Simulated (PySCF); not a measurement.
# C3H8BFO: core binding energies at several levels of theory, part 2 of 4

PySCF 2.14.0. Atoms count from 0. Earlier steps stand in the parts before.

## 5. Core holes by ΔSCF: PBE0, X2C

What the job is given:

```
{"job": {"kind": "xps", "xc": "PBE0"}, "charge": 0, "multiplicity": 1}
C     -1.950170    -0.198549     0.606104
C     -1.291325     0.061314    -0.741402
B      0.273699     0.140102    -0.724221
F      0.939363     0.397437    -1.860193
O      0.971000    -0.047322     0.411736
C      2.373901     0.022947     0.491242
H     -1.600468    -1.145474     1.044725
H     -1.704615     0.593838     1.329544
H     -3.046901    -0.250629     0.526956
H     -1.570791    -0.716370    -1.476487
H     -1.662504     1.000291    -1.192128
H      2.834069     0.230176    -0.486538
H      2.657525     0.818996     1.196701
H      2.763214    -0.932011     0.875823
```

Method: delta-SCF UKS PBE0, pcX-2 on the ionised atom, pcseg-1 elsewhere, spin-free X2C.

Standard output:

```text
ground state, core basis on atom 0 (C), 155 functions
  cycle   1  E = -318.86726881  |g| = 6.37e-01
  cycle   2  E = -318.80514088  |g| = 8.74e-01
  cycle   3  E = -318.94534912  |g| = 8.86e-02
  cycle   4  E = -318.94665490  |g| = 3.74e-02
  cycle   5  E = -318.94690468  |g| = 7.21e-03
  cycle   6  E = -318.94691304  |g| = 3.08e-03
  cycle   7  E = -318.94691456  |g| = 2.53e-04
  E(ground) = -318.94685391 Eh
hole in C 1s of atom 0
  cycle   1  E = -307.74258755  |g| = 1.51e+00
  cycle   2  E = -307.47018811  |g| = 1.53e+00
  cycle   3  E = -308.26620132  |g| = 2.35e-01
  cycle   4  E = -308.28705355  |g| = 5.50e-02
  cycle   5  E = -308.28792619  |g| = 2.61e-02
  cycle   6  E = -308.28816143  |g| = 5.59e-03
  cycle   7  E = -308.28817587  |g| = 2.54e-03
  cycle   8  E = -308.28818118  |g| = 1.13e-03
  cycle   9  E = -308.28818097  |g| = 5.51e-04
  cycle  10  E = -308.28818241  |g| = 1.35e-04
  E(ion) = -308.28806167 Eh   <S^2> = 0.7629   hole on atom = 1.000   binding energy = 290.041 eV
ground state, core basis on atom 1 (C), 155 functions
  cycle   1  E = -318.94702464  |g| = 5.77e-02
  cycle   2  E = -318.94702522  |g| = 1.05e-02
  cycle   3  E = -318.94702261  |g| = 1.11e-02
  cycle   4  E = -318.94704930  |g| = 8.46e-04
  cycle   5  E = -318.94704949  |g| = 1.02e-04
  E(ground) = -318.94717619 Eh
hole in C 1s of atom 1
  cycle   1  E = -307.74611305  |g| = 1.52e+00
  cycle   2  E = -307.43106950  |g| = 1.57e+00
  cycle   3  E = -308.26991368  |g| = 2.65e-01
  cycle   4  E = -308.29252503  |g| = 1.20e-01
  cycle   5  E = -308.29735408  |g| = 2.43e-02
  cycle   6  E = -308.29756433  |g| = 8.67e-03
  cycle   7  E = -308.29759165  |g| = 2.96e-03
  cycle   8  E = -308.29759738  |g| = 1.16e-03
  cycle   9  E = -308.29759787  |g| = 5.21e-04
  cycle  10  E = -308.29759835  |g| = 1.14e-04
  E(ion) = -308.29766360 Eh   <S^2> = 0.7623   hole on atom = 1.000   binding energy = 289.788 eV
ground state, core basis on atom 2 (B), 155 functions
  cycle   1  E = -318.94816615  |g| = 4.91e-02
  cycle   2  E = -318.94818159  |g| = 2.18e-02
  cycle   3  E = -318.94824110  |g| = 1.41e-02
  cycle   4  E = -318.94828051  |g| = 2.49e-03
  cycle   5  E = -318.94828133  |g| = 4.44e-04
  E(ground) = -318.94851940 Eh
hole in B 1s of atom 2
  cycle   1  E = -311.30170153  |g| = 1.18e+00
  cycle   2  E = -310.70421998  |g| = 1.51e+00
  cycle   3  E = -311.62484625  |g| = 3.79e-01
  cycle   4  E = -311.67287000  |g| = 2.15e-01
  cycle   5  E = -311.68962739  |g| = 6.28e-02
  cycle   6  E = -311.69098184  |g| = 2.23e-02
  cycle   7  E = -311.69117361  |g| = 5.40e-03
  cycle   8  E = -311.69119295  |g| = 2.47e-03
  cycle   9  E = -311.69120391  |g| = 1.15e-03
  cycle  10  E = -311.69120867  |g| = 4.29e-04
  E(ion) = -311.69140980 Eh   <S^2> = 0.7709   hole on atom = 1.000   binding energy = 197.476 eV
ground state, core basis on atom 3 (F), 155 functions
  cycle   1  E = -318.99711831  |g| = 1.11e-01
  cycle   2  E = -318.99696709  |g| = 4.58e-02
  cycle   3  E = -318.99692927  |g| = 4.83e-02
  cycle   4  E = -318.99727211  |g| = 3.45e-03
  cycle   5  E = -318.99727267  |g| = 7.63e-04
  cycle   6  E = -318.99727385  |g| = 1.16e-04
  E(ground) = -318.99782735 Eh
hole in F 1s of atom 3
  cycle   1  E = -292.68024162  |g| = 2.60e+00
  cycle   2  E = -292.82026190  |g| = 1.97e+00
  cycle   3  E = -293.53793183  |g| = 3.35e-01
  cycle   4  E = -293.53602989  |g| = 3.16e-01
  cycle   5  E = -293.57385367  |g| = 2.34e-02
  cycle   6  E = -293.57403601  |g| = 1.10e-02
  cycle   7  E = -293.57409789  |g| = 8.15e-04
  cycle   8  E = -293.57409827  |g| = 4.45e-04
  E(ion) = -293.57453575 Eh   <S^2> = 0.7549   hole on atom = 1.000   binding energy = 691.803 eV
ground state, core basis on atom 4 (O), 155 functions
  cycle   1  E = -318.97547945  |g| = 1.19e-01
  cycle   2  E = -318.97415476  |g| = 1.22e-01
  cycle   3  E = -318.97636295  |g| = 3.20e-02
  cycle   4  E = -318.97651483  |g| = 9.49e-03
  cycle   5  E = -318.97652930  |g| = 6.38e-04
  cycle   6  E = -318.97652990  |g| = 1.49e-04
  E(ground) = -318.97677266 Eh
hole in O 1s of atom 4
  cycle   1  E = -298.38305794  |g| = 2.24e+00
  cycle   2  E = -298.15712174  |g| = 2.06e+00
  cycle   3  E = -299.16457451  |g| = 3.33e-01
  cycle   4  E = -299.18550654  |g| = 1.91e-01
  cycle   5  E = -299.19705563  |g| = 3.02e-02
  cycle   6  E = -299.19732378  |g| = 7.84e-03
  cycle   7  E = -299.19735457  |g| = 1.78e-03
  cycle   8  E = -299.19735562  |g| = 5.62e-04
  cycle   9  E = -299.19735589  |g| = 2.61e-04
  E(ion) = -299.19761018 Eh   <S^2> = 0.7579   hole on atom = 1.000   binding energy = 538.218 eV
ground state, core basis on atom 5 (C), 155 functions
  cycle   1  E = -318.94750415  |g| = 7.86e-02
  cycle   2  E = -318.94672627  |g| = 8.56e-02
  cycle   3  E = -318.94794634  |g| = 2.12e-02
  cycle   4  E = -318.94802297  |g| = 4.83e-03
  cycle   5  E = -318.94802657  |g| = 4.38e-04
  E(ground) = -318.94834270 Eh
hole in C 1s of atom 5
  cycle   1  E = -307.67532002  |g| = 1.50e+00
  cycle   2  E = -306.80163209  |g| = 1.91e+00
  cycle   3  E = -308.14105223  |g| = 4.00e-01
  cycle   4  E = -308.19469677  |g| = 2.18e-01
  cycle   5  E = -308.21242314  |g| = 6.18e-02
  cycle   6  E = -308.21370229  |g| = 1.94e-02
  cycle   7  E = -308.21387284  |g| = 4.45e-03
  cycle   8  E = -308.21388402  |g| = 2.34e-03
  cycle   9  E = -308.21388837  |g| = 9.87e-04
  cycle  10  E = -308.21388924  |g| = 4.52e-04
  E(ion) = -308.21428485 Eh   <S^2> = 0.7645   hole on atom = 1.000   binding energy = 292.089 eV
```

Wall time 86 s (1 thread of Arm Neoverse N1, shared host); peak memory 0.61 GiB.

The holes in one table. −ε is the ground-state orbital energy:

```csv
hole,stands for,environment,ΔSCF (eV),−ε (eV),⟨S²⟩
C1s on C0,C0,methyl carbon,290.04,277.9,0.763
C1s on C1,C1,sp3 CH2 bonded to B,289.79,277.8,0.762
B1s on B2,B2,"boron bonded to C, F, O",197.48,186.0,0.771
F1s on F3,F3,fluorine bonded to B,691.80,674.3,0.755
O1s on O4,O4,"oxygen bonded to C, B",538.22,523.6,0.758
C1s on C5,C5,methyl carbon bonded to O,292.09,279.8,0.765
```

## 6. Core-electron binding energies: PBE, X2C

The job, as its differences from that of step 5:

```diff
@@ -1,2 +1,2 @@
-{"job": {"kind": "xps", "xc": "PBE0"}, "charge": 0, "multiplicity": 1}
+{"job": {"kind": "xps", "xc": "PBE"}, "charge": 0, "multiplicity": 1}
 C     -1.950170    -0.198549     0.606104
```

Method: delta-SCF UKS PBE, pcX-2 on the ionised atom, pcseg-1 elsewhere, spin-free X2C.

Standard output:

```text
ground state, core basis on atom 0 (C), 155 functions
  cycle   1  E = -318.79478852  |g| = 7.69e-01
  cycle   2  E = -318.50384785  |g| = 1.42e+00
  cycle   3  E = -318.91109822  |g| = 2.27e-01
  cycle   4  E = -318.92098465  |g| = 5.94e-02
  cycle   5  E = -318.92154141  |g| = 1.89e-02
  cycle   6  E = -318.92159789  |g| = 8.24e-03
  cycle   7  E = -318.92161191  |g| = 1.16e-03
  cycle   8  E = -318.92161408  |g| = 3.41e-04
  E(ground) = -318.92150962 Eh
hole in C 1s of atom 0
  cycle   1  E = -307.72944528  |g| = 1.52e+00
  cycle   2  E = -306.93774474  |g| = 1.93e+00
  cycle   3  E = -308.23398359  |g| = 3.25e-01
  cycle   4  E = -308.26923871  |g| = 1.48e-01
  cycle   5  E = -308.27534493  |g| = 6.17e-02
  cycle   6  E = -308.27658221  |g| = 1.61e-02
  cycle   7  E = -308.27667100  |g| = 6.01e-03
  cycle   8  E = -308.27668346  |g| = 1.71e-03
  cycle   9  E = -308.27668504  |g| = 4.86e-04
  E(ion) = -308.27650800 Eh   <S^2> = 0.7604   hole on atom = 1.000   binding energy = 289.665 eV
ground state, core basis on atom 1 (C), 155 functions
  cycle   1  E = -318.92149100  |g| = 7.19e-02
  cycle   2  E = -318.92146030  |g| = 1.62e-02
  cycle   3  E = -318.92139428  |g| = 2.37e-02
  cycle   4  E = -318.92151656  |g| = 2.35e-03
  cycle   5  E = -318.92151985  |g| = 4.51e-04
  E(ground) = -318.92167717 Eh
hole in C 1s of atom 1
  cycle   1  E = -307.73260346  |g| = 1.53e+00
  cycle   2  E = -306.85539510  |g| = 1.99e+00
  cycle   3  E = -308.22620238  |g| = 3.88e-01
  cycle   4  E = -308.25387838  |g| = 2.96e-01
  cycle   5  E = -308.28473129  |g| = 6.43e-02
  cycle   6  E = -308.28588586  |g| = 3.81e-02
  cycle   7  E = -308.28638225  |g| = 4.58e-03
  cycle   8  E = -308.28638890  |g| = 1.93e-03
  cycle   9  E = -308.28639042  |g| = 4.86e-04
  E(ion) = -308.28646261 Eh   <S^2> = 0.7600   hole on atom = 1.000   binding energy = 289.399 eV
ground state, core basis on atom 2 (B), 155 functions
  cycle   1  E = -318.92228059  |g| = 5.94e-02
  cycle   2  E = -318.92219040  |g| = 3.15e-02
  cycle   3  E = -318.92224176  |g| = 2.85e-02
  cycle   4  E = -318.92239057  |g| = 6.69e-03
  cycle   5  E = -318.92239975  |g| = 1.44e-03
  cycle   6  E = -318.92239915  |g| = 3.22e-04
  E(ground) = -318.92269392 Eh
hole in B 1s of atom 2
  cycle   1  E = -311.29170148  |g| = 1.19e+00
  cycle   2  E = -309.64113652  |g| = 2.07e+00
  cycle   3  E = -311.59404181  |g| = 4.12e-01
  cycle   4  E = -311.66095973  |g| = 2.39e-01
  cycle   5  E = -311.68155657  |g| = 1.40e-01
  cycle   6  E = -311.68745640  |g| = 6.46e-02
  cycle   7  E = -311.68917894  |g| = 8.12e-03
  cycle   8  E = -311.68919733  |g| = 5.83e-03
  cycle   9  E = -311.68921007  |g| = 1.12e-03
  cycle  10  E = -311.68921087  |g| = 5.90e-04
  cycle  11  E = -311.68921139  |g| = 2.12e-04
  E(ion) = -311.68945477 Eh   <S^2> = 0.7693   hole on atom = 1.000   binding energy = 196.826 eV
ground state, core basis on atom 3 (F), 155 functions
  cycle   1  E = -318.97064143  |g| = 1.41e-01
  cycle   2  E = -318.96979861  |g| = 8.52e-02
  cycle   3  E = -318.96931727  |g| = 1.01e-01
  cycle   4  E = -318.97090121  |g| = 1.13e-02
  cycle   5  E = -318.97092468  |g| = 2.23e-03
  cycle   6  E = -318.97092560  |g| = 3.68e-04
  E(ground) = -318.97162942 Eh
hole in F 1s of atom 3
  cycle   1  E = -292.65992675  |g| = 2.61e+00
  cycle   2  E = -292.31306680  |g| = 2.40e+00
  cycle   3  E = -293.39949775  |g| = 6.45e-01
  cycle   4  E = -293.35816735  |g| = 7.12e-01
  cycle   5  E = -293.55558709  |g| = 8.30e-02
  cycle   6  E = -293.55763778  |g| = 5.19e-02
  cycle   7  E = -293.55901511  |g| = 5.09e-03
  cycle   8  E = -293.55902578  |g| = 1.68e-03
  cycle   9  E = -293.55902659  |g| = 3.31e-04
  E(ion) = -293.55956084 Eh   <S^2> = 0.7539   hole on atom = 1.000   binding energy = 691.498 eV
ground state, core basis on atom 4 (O), 155 functions
  cycle   1  E = -318.94903640  |g| = 1.36e-01
  cycle   2  E = -318.94523678  |g| = 1.72e-01
  cycle   3  E = -318.94942620  |g| = 6.44e-02
  cycle   4  E = -318.95004387  |g| = 2.26e-02
  cycle   5  E = -318.95012832  |g| = 1.49e-03
  cycle   6  E = -318.95012946  |g| = 4.52e-04
  E(ground) = -318.95041965 Eh
hole in O 1s of atom 4
  cycle   1  E = -298.36513049  |g| = 2.25e+00
  cycle   2  E = -297.54472079  |g| = 2.50e+00
  cycle   3  E = -299.08517509  |g| = 5.38e-01
  cycle   4  E = -299.10719319  |g| = 4.70e-01
  cycle   5  E = -299.17874391  |g| = 8.38e-02
  cycle   6  E = -299.18086202  |g| = 3.04e-02
  cycle   7  E = -299.18132317  |g| = 4.82e-03
  cycle   8  E = -299.18133317  |g| = 1.04e-03
  cycle   9  E = -299.18133374  |g| = 3.59e-04
  E(ion) = -299.18166147 Eh   <S^2> = 0.7564   hole on atom = 1.000   binding energy = 537.935 eV
ground state, core basis on atom 5 (C), 155 functions
  cycle   1  E = -318.92195425  |g| = 9.08e-02
  cycle   2  E = -318.91984054  |g| = 1.22e-01
  cycle   3  E = -318.92221767  |g| = 4.11e-02
  cycle   4  E = -318.92249761  |g| = 1.28e-02
  cycle   5  E = -318.92253067  |g| = 1.21e-03
  cycle   6  E = -318.92253027  |g| = 4.04e-04
  E(ground) = -318.92292166 Eh
hole in C 1s of atom 5
  cycle   1  E = -307.66337780  |g| = 1.51e+00
  cycle   2  E = -305.00260778  |g| = 2.58e+00
  cycle   3  E = -307.80307566  |g| = 9.57e-01
  cycle   4  E = -308.10721816  |g| = 5.13e-01
  cycle   5  E = -308.19527781  |g| = 1.54e-01
  cycle   6  E = -308.20183692  |g| = 8.18e-02
  cycle   7  E = -308.20472066  |g| = 1.69e-02
  cycle   8  E = -308.20481221  |g| = 4.91e-03
  cycle   9  E = -308.20482111  |g| = 1.18e-03
  cycle  10  E = -308.20482268  |g| = 3.85e-04
  E(ion) = -308.20532939 Eh   <S^2> = 0.7619   hole on atom = 1.000   binding energy = 291.641 eV
```

Run time: 48 s. Hardware: 1 thread of Arm Neoverse N1, shared host; peak memory 0.61 GiB.

Binding energies by hole, beside the orbital energy of the ground state; the difference holds orbital relaxation and, for a density functional, its self-interaction error:

```csv
hole,stands for,environment,ΔSCF (eV),−ε (eV),⟨S²⟩
C1s on C0,C0,methyl carbon,289.67,268.7,0.760
C1s on C1,C1,sp3 CH2 bonded to B,289.40,268.6,0.760
B1s on B2,B2,"boron bonded to C, F, O",196.83,178.3,0.769
F1s on F3,F3,fluorine bonded to B,691.50,660.3,0.754
O1s on O4,O4,"oxygen bonded to C, B",537.94,511.1,0.756
C1s on C5,C5,methyl carbon bonded to O,291.64,270.5,0.762
```

(Continued in part 3 of 4.)
